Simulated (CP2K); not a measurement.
# GeH2Cl (SMILES [Cl][GeH2]) at UPBE/TZV2P-MOLOPT-PBE-GTH (core potential)

Aim: the energy change on altering one bond length of GeH2Cl at UPBE/TZV2P-MOLOPT-PBE-GTH (core potential), from 2 runs. 

The results are computed with CP2K 2026.2.

### 1 The molecule

GeH2Cl has 4 atoms, charge 0, and is taken as a doublet. SMILES: `[Cl][GeH2]`. Geometry: relaxed at PBE0-D4/def2-TZVP.

Bond lengths: Cl1–Ge2 2.156 Å, Ge2–H3 1.546 Å, Ge2–H4 1.546 Å. Angles: Cl1–Ge2–H3 106.8°, Cl1–Ge2–H4 106.8°, H3–Ge2–H4 112.3°.

### 2 The energy at UPBE/TZV2P-MOLOPT-PBE-GTH (core potential)

molecule.xyz reads:

```xyz
4

Cl    -1.562900     0.305200     0.993500
Ge     0.106700    -0.451100    -0.141600
H      0.072700     0.259600    -1.514200
H      1.383400    -0.113700     0.662300
```

gas.inp reads:

```
&global
   project gas
   run_type ENERGY
   print_level MEDIUM
&end

&force_eval
   method Quickstep
   &dft
      basis_set_file_name BASIS_MOLOPT_UZH
      potential_file_name POTENTIAL_UZH
      multiplicity 2
      uks T
      ! Quickstep
      &qs
         method GPW
         eps_default 1.0E-10
      &end
      &mgrid
         cutoff 400
         rel_cutoff 50
         ngrids 4
      &end
      &poisson
         periodic NONE
         poisson_solver MULTIPOLE
      &end
      ! self-consistent field
      &scf
         scf_guess ATOMIC
         eps_scf 1.0E-06
         max_scf 30
         &ot
            minimizer DIIS
            preconditioner FULL_ALL
         &end
         &outer_scf
            eps_scf 1.0E-06
            max_scf 5
         &end
      &end
      &xc
         &xc_functional PBE
         &end
      &end
      ! extra output
      &print
         &moments
            periodic F
            reference COM
            max_moment 1
         &end
         &mo_cubes
            nlumo 3
            nhomo -1
            write_cube F
         &end
         &hirshfeld OFF
         &end
      &end
   &end
   &subsys
      &cell
         abc 9.9 7.8 9.5
         periodic NONE
      &end
      &topology
         coord_file_name molecule.xyz
         coord_file_format XYZ
         &center_coordinates
         &end
      &end
      &kind Cl
         basis_set TZV2P-MOLOPT-PBE-GTH-q7
         potential GTH-PBE-q7
      &end
      &kind Ge
         basis_set TZV2P-MOLOPT-PBE-GTH-q4
         potential GTH-PBE-q4
      &end
      &kind H
         basis_set TZV2P-MOLOPT-PBE-GTH-q1
         potential GTH-PBE-q1
      &end
   &end
&end
```

Command:

```console
$ OMP_NUM_THREADS=1 cp2k.psmp gas.inp > gas.out
```

Output, shortened:

```text
CP2K| version string:                                       CP2K version 2026.2
[...]
 GLOBAL| Method name                                                        CP2K
[...]
 GLOBAL| Run type                                                         ENERGY
[...]
 DFT| Spin unrestricted (spin-polarized) Kohn-Sham calculation               UKS
 DFT| Multiplicity                                                             2
[...]
 DFT| Charge                                                                   0
[...]
 FUNCTIONAL| PBE:
 QS| Method:                                                                 GPW
[...]
 QS| Density cutoff [a.u.]:                                                200.0
[...]
 QS| Relative density cutoff [a.u.]:                                        25.0
[...]
                             - Atoms:                                          4
[...]
                             - Spherical basis functions:                     86
[...]
 Number of electrons:                                                          7
[...]
     1 OT DIIS     0.15E+00    1.2     0.09040195       -18.8896714083 -1.89E+01
[...]
    30 OT DIIS     0.15E+00    1.4     0.00000089       -20.0457406044 -3.04E-10
  *** SCF run converged in    30 steps ***
[...]
  Overlap energy of the core charge distribution:               0.00000111394280
  Self energy of the core charge distribution:                -44.86579192516236
  Core Hamiltonian energy:                                     10.58825472804234
  Hartree energy:                                              18.95227677902410
  Exchange-correlation energy:                                 -4.72048130025388
  Total energy:                                               -20.04574060440700
[...]
                     Mulliken Population Analysis
 #  Atom  Element  Kind  Atomic population (alpha,beta) Net charge  Spin moment
       1     Cl       1         3.709098     3.616846    -0.325944     0.092252
       2     Ge       2         2.095926     1.366803     0.537271     0.729123
       3     H        3         0.597158     0.507936    -0.105094     0.089222
       4     H        3         0.597818     0.508415    -0.106233     0.089403
 # Total charge and spin        7.000000     6.000000    -0.000000     1.000000
[...]
  Dipole moment [Debye]
    X=  0.1332345E+01 Y= -0.5431581E+00 Z= -0.9107727E+00  Total=      1.7028420
[...]
 WARNING : did not converge in ot_eigensolver
 number of iterations          299  exceeded maximum
 current gradient / target gradient   3.5963209511514570E-005  /    1.0000000000000001E-005
[...]
 HOMO - LUMO gap [eV] :    3.427646
 ENERGY| Total FORCE_EVAL ( QS ) energy [hartree]            -20.045740604406998
[...]
```

Wall time 44 s (1 thread of Arm Neoverse V2, shared host); peak memory 0.77 GiB.

### 3 The distorted shape, same level

molecule.inp reads:

```
&GLOBAL
  PROJECT_NAME molecule
  RUN_TYPE ENERGY
  PRINT_LEVEL MEDIUM
&END GLOBAL

&FORCE_EVAL
  METHOD Quickstep
  &DFT
    BASIS_SET_FILE_NAME BASIS_MOLOPT_UZH
    POTENTIAL_FILE_NAME POTENTIAL_UZH
    MULTIPLICITY 2
    UNRESTRICTED_KOHN_SHAM T
    &QS
      METHOD GPW
      EPS_DEFAULT 1.0E-10
    &END QS
    &MGRID
      CUTOFF 400
      REL_CUTOFF 50
      NGRIDS 4
    &END MGRID
    &POISSON
      PERIODIC NONE
      POISSON_SOLVER MULTIPOLE
    &END POISSON
    &SCF
      SCF_GUESS ATOMIC
      EPS_SCF 1.0E-06
      MAX_SCF 40
      &OT
        MINIMIZER DIIS
        PRECONDITIONER FULL_ALL
      &END OT
      &OUTER_SCF
        EPS_SCF 1.0E-06
        MAX_SCF 5
      &END OUTER_SCF
    &END SCF
    &XC
      &XC_FUNCTIONAL PBE
      &END XC_FUNCTIONAL
    &END XC
    &PRINT
      &MOMENTS
        PERIODIC F
        REFERENCE COM
        MAX_MOMENT 1
      &END MOMENTS
      &MO_CUBES
        NLUMO 5
        NHOMO -1
        WRITE_CUBE F
      &END MO_CUBES
      &HIRSHFELD OFF
      &END HIRSHFELD
    &END PRINT
  &END DFT
  &SUBSYS
    &CELL
      ABC 11.3 8.4 10.4
      PERIODIC NONE
    &END CELL
    &COORD
      Cl     3.508996     4.880676     6.907900
      Ge     6.514305     3.519324     4.864700
      H      6.480305     4.230024     3.492100
      H      7.791005     3.856724     5.668600
    &END COORD
    &KIND Cl
      BASIS_SET TZV2P-MOLOPT-PBE-GTH-q7
      POTENTIAL GTH-PBE-q7
    &END KIND
    &KIND Ge
      BASIS_SET TZV2P-MOLOPT-PBE-GTH-q4
      POTENTIAL GTH-PBE-q4
    &END KIND
    &KIND H
      BASIS_SET TZV2P-MOLOPT-PBE-GTH-q1
      POTENTIAL GTH-PBE-q1
    &END KIND
  &END SUBSYS
&END FORCE_EVAL
```

Command:

```console
$ OMP_NUM_THREADS=1 cp2k.psmp -i molecule.inp -o molecule.out
```

Output, shortened:

```text
CP2K| version string:                                       CP2K version 2026.2
[...]
 GLOBAL| Method name                                                        CP2K
[...]
 GLOBAL| Run type                                                         ENERGY
[...]
 DFT| Spin unrestricted (spin-polarized) Kohn-Sham calculation               UKS
 DFT| Multiplicity                                                             2
[...]
 DFT| Charge                                                                   0
[...]
 FUNCTIONAL| PBE:
 QS| Method:                                                                 GPW
[...]
 QS| Density cutoff [a.u.]:                                                200.0
[...]
 QS| Relative density cutoff [a.u.]:                                        25.0
[...]
                             - Atoms:                                          4
[...]
                             - Spherical basis functions:                     86
[...]
 Number of electrons:                                                          7
[...]
     1 OT DIIS     0.15E+00    1.6     0.09192277       -19.0401548489 -1.90E+01
[...]
    18 OT DIIS     0.15E+00    1.7     0.00000054       -19.9399321360 -4.59E-09
  *** SCF run converged in    18 steps ***
[...]
  Overlap energy of the core charge distribution:               0.00000110079198
  Self energy of the core charge distribution:                -44.86579192516236
  Core Hamiltonian energy:                                     10.45064474711963
  Hartree energy:                                              19.08840965554684
  Exchange-correlation energy:                                 -4.61319571433744
  Total energy:                                               -19.93993213604136
[...]
                     Mulliken Population Analysis
 #  Atom  Element  Kind  Atomic population (alpha,beta) Net charge  Spin moment
       1     Cl       1         3.956077     3.355795    -0.311872     0.600282
       2     Ge       2         1.866001     1.600513     0.533486     0.265489
       3     H        3         0.588606     0.521691    -0.110297     0.066915
       4     H        3         0.589316     0.522002    -0.111318     0.067314
 # Total charge and spin        7.000000     6.000000    -0.000000     1.000000
[...]
 HOMO - LUMO gap [eV] :    0.303191
 ENERGY| Total FORCE_EVAL ( QS ) energy [hartree]            -19.939932136041357
[...]
```

Wall time 1.7 min (1 thread of Arm Neoverse V2, shared host); peak memory 0.96 GiB.

### 4 Outcome

At UPBE/TZV2P-MOLOPT-PBE-GTH (core potential):

| quantity | value |
| --- | --- |
| first shape: total energy | -20.04574 Eh |
| first shape: dipole moment | 1.70 D |
| first shape: HOMO energy (highest over α and β) | -5.53 eV |
| first shape: LUMO energy (lowest over α and β) | -3.95 eV |
| first shape: ⟨S²⟩ | 0.752 |
| distorted shape: total energy | -19.93993 Eh |
| distorted shape: dipole moment | 5.96 D |
| distorted shape: HOMO energy (highest over α and β) | -6.22 eV |
| distorted shape: LUMO energy (lowest over α and β) | -5.92 eV |
| distorted shape: ⟨S²⟩ | 0.812 |
| energy change with the Cl1–Ge2 bond stretched from 2.156 to 3.881 Å | 2.879 eV |

With the Cl1–Ge2 bond stretched from 2.156 to 3.881 Å the energy rises by 2.88 eV (278 kJ/mol). The first shape isn't relaxed at this level, so the change isn't measured from a minimum.
